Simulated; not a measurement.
# ReSiGe: the cost of one run

Computed with an electronic-structure code (DFT PBEsol, scalar-relativistic, plane waves, PAW, unless a step's input says otherwise).

1 further run of the same task is left out (set aside as unsound or not needed). Runs told in other sessions of the task aren't counted.

## Step 1: The structure to begin with

It takes space group P4/nmm (No. 129, tetragonal). The conventional cell has a = 3.180 Å, b = 3.180 Å, c = 8.028 Å, α = 90.00°, β = 90.00°, γ = 90.00°. Ga (site symmetry 4mm) is surrounded by 4 Ga at 2.63 Å and 1 Si at 2.65 Å and 5 Re at 2.69 to 2.85 Å. Si (site symmetry 4mm) has 5 Re at 2.53 Å and 4 Si at 2.63 Å and 1 Ga at 2.65 Å in its first shell of neighbours. Around Re (site symmetry 4mm) lie 5 Si at 2.53 Å and 5 Ga at 2.69 to 2.85 Å.

Coordinates:

```
Ga Si Re
1.0
     3.17971    0.00000    0.00000
     0.00000    3.17971    0.00000
     0.00000    0.00000    8.02835
Ga Si Re
2 2 2
Cartesian
  1.5899 0.0000 7.3423
  0.0000 1.5899 0.6860
  0.0000 1.5899 3.3330
  1.5899 0.0000 4.6954
  0.0000 1.5899 5.8635
  1.5899 0.0000 2.1648
```

It is the result of an earlier relaxation at this level (volume 13.53 Å³/atom; gap on the mesh: 0.16 eV).

## Step 2: Swap Ga → Ge

The start of ReSiGe: fractional positions of relaxed GaReSi, cell scaled by 0.997, a guess from tabulated radii.

## Step 3: Probe: one point at the start (ReSiGe)

File input.yaml:

```yaml
crystal:
  lattice:
    - [3.1686177577, 0.0, 0.0]
    - [0.0, 3.1686177577, 0.0]
    - [0.0, 0.0, 8.0003559385]
  atoms:
    - { symbol: Ge, position: [0.5, 0.0, 0.9145519508] }
    - { symbol: Ge, position: [0.0, 0.5, 0.0854480492] }
    - { symbol: Si, position: [0.0, 0.5, 0.4151480911] }
    - { symbol: Si, position: [0.5, 0.0, 0.5848519089] }
    - { symbol: Re, position: [0.0, 0.5, 0.7303506296] }
    - { symbol: Re, position: [0.5, 0.0, 0.2696493704] }
basis:
  ecutwfc: 420
kpoints:
  mp_grid: { grid: [6, 6, 2] }
hamiltonian:
  xc: pbesol
scf:
  occupations: { method: gaussian, width: 0.1 }
output:
  forces: true
  stress: true
  eigenvalues: true
```

Run with:

```bash
$ dft run input.yaml --threads 1 --pin off --max-ram 2560MiB --backend cpu --events-out ev --progress --plain --runs-dir out
```

**Question.** How long does this run take on 1 thread of AMD EPYC 7R43 (Zen 3), shared host, and how much memory does it need?

About 3.7 s, with a peak of 0.44 GiB.
